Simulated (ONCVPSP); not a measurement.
**An ONCV potential for silicon, from input to tests**

Do these settings give a usable potential? It is generated, then checked for transferability, scattering, ghosts and hardness.

The numbers are computed with ONCVPSP 4.0.1 (PBEsol, scalar-relativistic, spin-unpolarised reference atom).

### 1 The atom and the settings

The settings as typed:

```
element                 : silicon (Si, Z = 14)
type                    : optimised norm-conserving Vanderbilt (ONCV)
frozen core             : [Ne]
valence charge          : 4
reference configuration : 3s2 3p2
partial waves           : 3s: rc 1.30 bohr, ncon 3, nbas 7, qcut 5.6 1/bohr, 3 projectors, debl 4 Ha; 3p: rc 1.85 bohr, ncon 4, nbas 7, qcut 4 1/bohr, 2 projectors, debl 3.1 Ha
local potential         : polynomial inside 0.85 bohr (lpopt 3, dvloc0 -1 Ha)
core correction         : polynomial model core, fcfact 0.6
```

### 2 Generation

Input file Si.dat:

```
# ATOM AND REFERENCE CONFIGURATION
# atsym  z   nc   nv     iexc    psfile
  Si 14.00    3    2  -116133      upf
#
#   n    l    f
    1    0    2.00
    2    0    2.00
    2    1    6.00
    3    0    2.00
    3    1    2.00
#
# PSEUDOPOTENTIAL AND OPTIMIZATION
# lmax
    1
#
#   l,   rc,      ep,       ncon, nbas, qcut
    0    1.30    0.00    3    7    5.60
    1    1.85    0.00    4    7    4.00
#
# LOCAL POTENTIAL
# lloc, lpopt,  rc(5),   dvloc0
    4    3    0.85   -1.00
#
# VANDERBILT-KLEINMAN-BYLANDER PROJECTORs
# l, nproj, debl
    0    3    4.00
    1    2    3.10
#
# MODEL CORE CHARGE
# icmod, fcfact, rcfact
    1    0.60    0.00
#
# LOG DERIVATIVE ANALYSIS
# epsh1, epsh2, depsh
   -2.00    5.00    0.02
#
# OUTPUT GRID
# rlmax, drl
    6.00    0.01
#
# TEST CONFIGURATIONS
# ncnf
    4
# nvcnf
#   n    l    f
    2
    3    0    2.00
    3    1    1.00
#
    2
    3    0    2.00
    3    1    0.00
#
    2
    3    0    1.00
    3    1    0.00
#
    2
    3    0    1.00
    3    1    3.00
#
```

Launch:

```console
oncvpsp.x < Si.dat > Si.out
```

The output, Si.out (without the consistency checks and plot data):

```text
ONCVPSP  (Optimized Norm-Conservinng Vanderbilt PSeudopotential)
scalar-relativistic version 4.0.1

#   n    l    f        energy (Ha)
    1    0    2.00    -6.5499530E+01
    2    0    2.00    -5.1128559E+00
    2    1    6.00    -3.5067963E+00
    3    0    2.00    -3.9574212E-01
    3    1    2.00    -1.4909905E-01

Reference configufation results
  iterations    28
  all-electron total energy (Ha)   -2.89298588D+02

Begin loop to  construct optimized pseudo wave functions
and semi-local pseudopoentials for all angular momenta

   Wellstate for l =  0  n =  5
     eigenvalue =   3.6043
     asymptotic potential =   4.1043
     half-point radius =  2.8557

   Wellstate for l =  0  n =  6
     eigenvalue =   7.6043
     asymptotic potential =   8.1043
     half-point radius =  2.6592

Calculating optimized projector #   1

 for l=   0

    Fraction of norm inside rc  0.125303
    Optimizing pswf for qcut=   5.59 a_B^-1,  ecut=  15.65 Ha
    Residual kinetic energy error=  6.84D-04 Ha

    Energy error per electron        Cutoff
         Ha          eV             Ha
         0.01000     0.27211        4.76
         0.00100     0.02721       13.72
         0.00010     0.00272       72.09
         0.00001     0.00027      130.65

Calculating optimized projector #   2

 for l=   0

    Fraction of norm inside rc  0.094082
    Optimizing pswf for qcut=   5.59 a_B^-1,  ecut=  15.65 Ha
    Residual kinetic energy error=  1.07D-02 Ha

    Energy error per electron        Cutoff
         Ha          eV             Ha
         0.01000     0.27211       16.03
         0.00100     0.02721       76.14
         0.00010     0.00272      139.30
         0.00001     0.00027      184.61

Calculating optimized projector #   3

 for l=   0

    Fraction of norm inside rc  0.060716
    Optimizing pswf for qcut=   5.59 a_B^-1,  ecut=  15.65 Ha
    Residual kinetic energy error=  6.25D-02 Ha

    Energy error per electron        Cutoff
         Ha          eV             Ha
         0.01000     0.27211       19.54
         0.00100     0.02721       38.94
         0.00010     0.00272      156.58
         0.00001     0.00027      190.18

   Wellstate for l =  1  n =  5
     eigenvalue =   2.9509
     asymptotic potential =   3.4509
     half-point radius =  3.3722

Calculating optimized projector #   1

 for l=   1

    Fraction of norm inside rc  0.224990
    Optimizing pswf for qcut=   4.00 a_B^-1,  ecut=   7.99 Ha
    Residual kinetic energy error=  9.47D-05 Ha

    Energy error per electron        Cutoff
         Ha          eV             Ha
         0.01000     0.27211        2.05
         0.00100     0.02721        3.17
         0.00010     0.00272        7.88
         0.00001     0.00027       20.63

Calculating optimized projector #   2

 for l=   1

    Fraction of norm inside rc  0.139541
    Optimizing pswf for qcut=   4.00 a_B^-1,  ecut=   7.99 Ha
    Residual kinetic energy error=  6.76D-03 Ha

    Energy error per electron        Cutoff
         Ha          eV             Ha
         0.01000     0.27211        6.09
         0.00100     0.02721       11.28
         0.00010     0.00272       36.30
         0.00001     0.00027       59.88

Construct Vanderbilt / Kleinmman-Bylander projectors

B matrix Hermiticity error, ll=   0
   1   2   -1.7827E-04
   1   3    3.3438E-04
   2   3    2.0369E-04

  Orthonormal projector coefficients -1.3425E+01  8.7675E+00  4.1015E+00

B matrix Hermiticity error, ll=   1
   1   2   -1.0599E-04

  Orthonormal projector coefficients  4.6558E+00  4.3978E-01

Model core correction analysis
  based on d2Exc/dn_idn_j

d2excae - all-electron derivatives

   -1.882486D-02   -1.021963D-02
   -1.065379D-02   -5.877325D-03

d2excps - pseudofunction derivatives with no core correction

   -2.166424D-02   -1.180050D-02
   -1.216361D-02   -6.722416D-03

rms 2nd derivative error    1.840856E-03

Polynomial model core charge

d2excps - pseudofunction derivatives with core correction

   -1.898940D-02   -1.047559D-02
   -1.091017D-02   -6.057596D-03

rms 2nd derivative error    2.184149E-04

Pseudoatom total energy   -3.759897

Diagnostic tests using Vanderbilt-Kleinman-Bylander pseudopotentials
  1 or more projectors used as specified by nproj input data

   l    rcore       rmatch      e in        delta e   norm test  slope test

   0   1.3028551   1.3424126  -0.3957421  -0.0000555   0.9999038   1.0002007
run_diag: lschvkbbe ERROR   2   1   0  60  3.60425788E+00  3.19383209E+00
   0   1.3028551   1.3424126   3.6042579  -0.4104258   0.2024121   0.2757269
run_diag: lschvkbbe ERROR   3   2   0  60  7.60425788E+00  6.79383209E+00
   0   1.3028551   1.3424126   7.6042579  -0.8104258   0.8328522   0.5099170

   1   1.8542871   1.9105873  -0.1490990   0.0000006   1.0000141   1.0000060
   1   1.8542871   1.9105873   2.9509010   0.0000209   1.0001689   1.0001689

 Testing for bound ghosts
   n   l    E NL Schr. Eq   E Basis Diag.   E Cutoff

       0                       -5.233800    203.51  WARNING - GHOST(-)
   1   0       -0.395798       -0.340661    203.51

   2   1       -0.149098       -0.129923     64.07

 Testing for highly-localized positive-energy ghosts
       l    <radius>/rc     E Basis Diag.   E Cutoff

Test configuration 0

   n   l     f        eae           eps        diff
   1   0  2.0000  -65.49952994
   2   0  2.0000   -5.11285586
   2   1  6.0000   -3.50679635
   3   0  2.0000   -0.39574212   -0.39579762   -5.55D-05
   3   1  2.0000   -0.14909905   -0.14909845    6.00D-07

    Total energies and differences
      AE_ref= -2.89298588D+02  AE_tst= -2.89298588D+02  dif=  0.00D+00
      PS_ref= -3.75989688D+00  PS_tst= -3.75989688D+00  dif=  0.00D+00
      PSP excitation error=  0.00D+00

Test configuration 1

   n   l     f        eae           eps        diff
   1   0  2.0000  -65.85509005
   2   0  2.0000   -5.46168358
   2   1  6.0000   -3.85617563
   3   0  2.0000   -0.69776342   -0.69765985    1.04D-04
   3   1  1.0000   -0.42727566   -0.42714080    1.35D-04

    Total energies and differences
      AE_ref= -2.89298588D+02  AE_tst= -2.89015148D+02  dif=  2.83D-01
      PS_ref= -3.75989688D+00  PS_tst= -3.47648939D+00  dif=  2.83D-01
      PSP excitation error=  3.29D-05

Test configuration 2

   n   l     f        eae           eps        diff
   1   0  2.0000  -66.30401442
   2   0  2.0000   -5.89530211
   2   1  6.0000   -4.29091652
   3   0  2.0000   -1.04697095   -1.04640512    5.66D-04

    Total energies and differences
      AE_ref= -2.89298588D+02  AE_tst= -2.88428498D+02  dif=  8.70D-01
      PS_ref= -3.75989688D+00  PS_tst= -2.89015870D+00  dif=  8.70D-01
      PSP excitation error=  3.52D-04

Test configuration 3

   n   l     f        eae           eps        diff
   1   0  2.0000  -66.88270714
   2   0  2.0000   -6.44913824
   2   1  6.0000   -4.84567748
   3   0  1.0000   -1.44638062   -1.44534873    1.03D-03

    Total energies and differences
      AE_ref= -2.89298588D+02  AE_tst= -2.87182718D+02  dif=  2.12D+00
      PS_ref= -3.75989688D+00  PS_tst= -1.64511358D+00  dif=  2.11D+00
      PSP excitation error=  1.09D-03

Test configuration 4

   n   l     f        eae           eps        diff
   1   0  2.0000  -65.56205181
   2   0  2.0000   -5.17372984
   2   1  6.0000   -3.56720371
   3   0  1.0000   -0.42323957   -0.42345633   -2.17D-04
   3   1  3.0000   -0.17070856   -0.17068284    2.57D-05

    Total energies and differences
      AE_ref= -2.89298588D+02  AE_tst= -2.89048937D+02  dif=  2.50D-01
      PS_ref= -3.75989688D+00  PS_tst= -3.51009066D+00  dif=  2.50D-01
      PSP excitation error= -1.55D-04
```

Wall time 2.5 s (1 thread of Intel Xeon 6975P-C, shared host).

Partial waves on a coarse radial grid (AE all-electron, PS pseudo):

```csv
r (bohr),3s AE,3s PS
0.093,0.1371,0.0229
0.185,-0.0940,0.0468
0.278,-0.2744,0.0734
0.370,-0.3382,0.1025
0.463,-0.3085,0.1353
0.555,-0.2207,0.1724
0.648,-0.1013,0.2155
0.740,0.0277,0.2637
0.833,0.1563,0.3167
0.925,0.2744,0.3716
1.018,0.3804,0.4291
1.110,0.4706,0.4881
1.203,0.5467,0.5495
1.295,0.6078,0.6079
1.388,0.6561,0.6561
1.480,0.6915,0.6916
1.573,0.7161,0.7161
1.665,0.7307,0.7307
1.758,0.7367,0.7368
1.850,0.7355,0.7355
1.943,0.7281,0.7281
2.035,0.7158,0.7158
2.128,0.6993,0.6992
2.220,0.6796,0.6796
2.313,0.6573,0.6573
2.405,0.6333,0.6333
```

Densities times 4π (e/bohr³); a dash where the program caps the true core:

```csv
r (bohr),pseudo valence,true core,model core
0.093,0.1231,–,12.78
0.278,0.1598,–,12.41
0.463,0.2253,–,10.83
0.648,0.3202,–,7.911
0.833,0.4347,6.891,4.564
1.018,0.5429,2.119,1.967
1.203,0.6376,0.6511,0.6509
1.388,0.6855,0.2024,0.2024
1.573,0.6539,0.06371,0.06371
1.758,0.5758,0.02025,0.02025
1.943,0.4807,0.006513,0.006513
2.128,0.3875,0.002114,0.002114
2.313,0.305,0.0006925,0.0006925
```

### 3 Transferability, from the output's test configurations

Energies count from the reference configuration 3s2 3p2; the error is all-electron less pseudo.

| valence configuration | charge | ΔE all-electron (eV) | error AE − PS (meV) |
| --- | --- | --- | --- |
| 3s2 3p1 | +1 | 7.713 | +0.9 |
| 3s2 3p0 | +2 | 23.676 | +9.6 |
| 3s1 3p0 | +3 | 57.576 | +30 |
| 3s1 3p3 | 0 | 6.793 | -4.2 |

### 4 Does it scatter like the atom?

Taken from the files of the generation run. The phase is arctan(r·R′/R) of the radial function R, unwrapped, with energies in Ha. A pole is an energy at which the radial function vanishes at the test radius. The pseudo phase is shifted by a multiple of π to meet the all-electron one at the reference energy. Levels narrower than the energy grid can be missing from the poles. The last column is the largest difference on the grid between −0.5 and +0.5 Ha.

| channel | radius (bohr) | reference (Ha) | poles AE | poles PS | window around the reference with phases within 0.05 rad (Ha) | largest difference near zero (rad) |
| --- | --- | --- | --- | --- | --- | --- |
| s | 1.32 | -0.40 | none | none | the whole range | 0.000 |
| p | 1.88 | -0.15 | 1.88 | 1.87 | below 4.1 | 0.001 |

Phases (rad) along the scan:

```csv
E (Ha),p AE,p PS,s AE,s PS
-1.98,1.146,1.139,0.971,0.971
-1.62,1.062,1.056,0.870,0.870
-1.26,0.927,0.922,0.735,0.734
-0.90,0.680,0.676,0.548,0.548
-0.54,0.193,0.192,0.295,0.294
-0.18,-0.504,-0.504,-0.022,-0.022
0.18,-0.987,-0.987,-0.354,-0.354
0.54,-1.234,-1.235,-0.641,-0.641
0.90,-1.373,-1.374,-0.858,-0.859
1.26,-1.463,-1.465,-1.016,-1.016
1.62,-1.530,-1.531,-1.131,-1.131
1.98,-1.586,-1.587,-1.216,-1.216
2.34,-1.637,-1.638,-1.283,-1.283
2.70,-1.692,-1.692,-1.335,-1.335
3.06,-1.757,-1.757,-1.378,-1.378
3.42,-1.847,-1.848,-1.414,-1.414
3.78,-1.997,-2.009,-1.445,-1.445
4.14,-2.319,-2.390,-1.471,-1.471
4.50,-3.099,-3.371,-1.495,-1.495
4.86,-3.917,-4.121,-1.516,-1.516
```

### 5 Plane-wave cutoff and ghosts

Read off the output, the cutoffs (Ha) at which the residual kinetic energy of the hardest occupied pseudo-wave falls to 1 and 0.1 mHa per electron: 14 Ha and 72 Ha.

The program's own ghost test: GHOST(-) flagged for s at -142.4 eV; no localised positive-energy state flagged.

Cutoff (Ha) at which the first wave of each channel reaches a given error (Ha per electron):

```csv
error,s,p
1.0e-02,4.8,2.1
3.2e-03,6.3,2.6
1.0e-03,13.7,3.2
3.2e-04,29.6,4.5
1.0e-04,72.1,7.9
3.2e-05,89.4,12.7
1.0e-05,130.7,20.6
```

### 6 What came out

| quantity | value |
| --- | --- |
| cutoffs for 1 and 0.1 mHa per electron, occupied waves | 14 Ha and 72 Ha |
| bound ghosts | s at -142.42 eV |
| GHOST(+) flags | none at low energy |
| largest test error (AE − PS) | +30 meV, for 3s1 3p0 |
| largest phase difference near zero energy, channels read | 0.001 rad |
| rms error of d²Exc/dn², without and with the model core | 1.84 and 0.22 mHa |

What this shows: It has a bound ghost (s), a state that the atom doesn't have, and that rules the file out. Close by lies the frozen 2s level (-139.1 eV). By total energies transferability is fair: the largest error is 30 meV on 57.6 eV, for 3s1 3p0. That test lies far up in energy; among those under 40 eV, nearer to bonding, the largest error is 9.6 meV. It counts as soft on the atom at that tolerance, with 14 Ha needed at the looser tolerance. The tighter tolerance needs 72 Ha, and converged work needs a cutoff nearer that. At the looser tolerance the 3s wave is the slowest; 3p needs 3 Ha. Near zero energy the phases of the channels with partial waves agree within 0.001 rad. These are tests on the free atom; a crystal test is still owed.
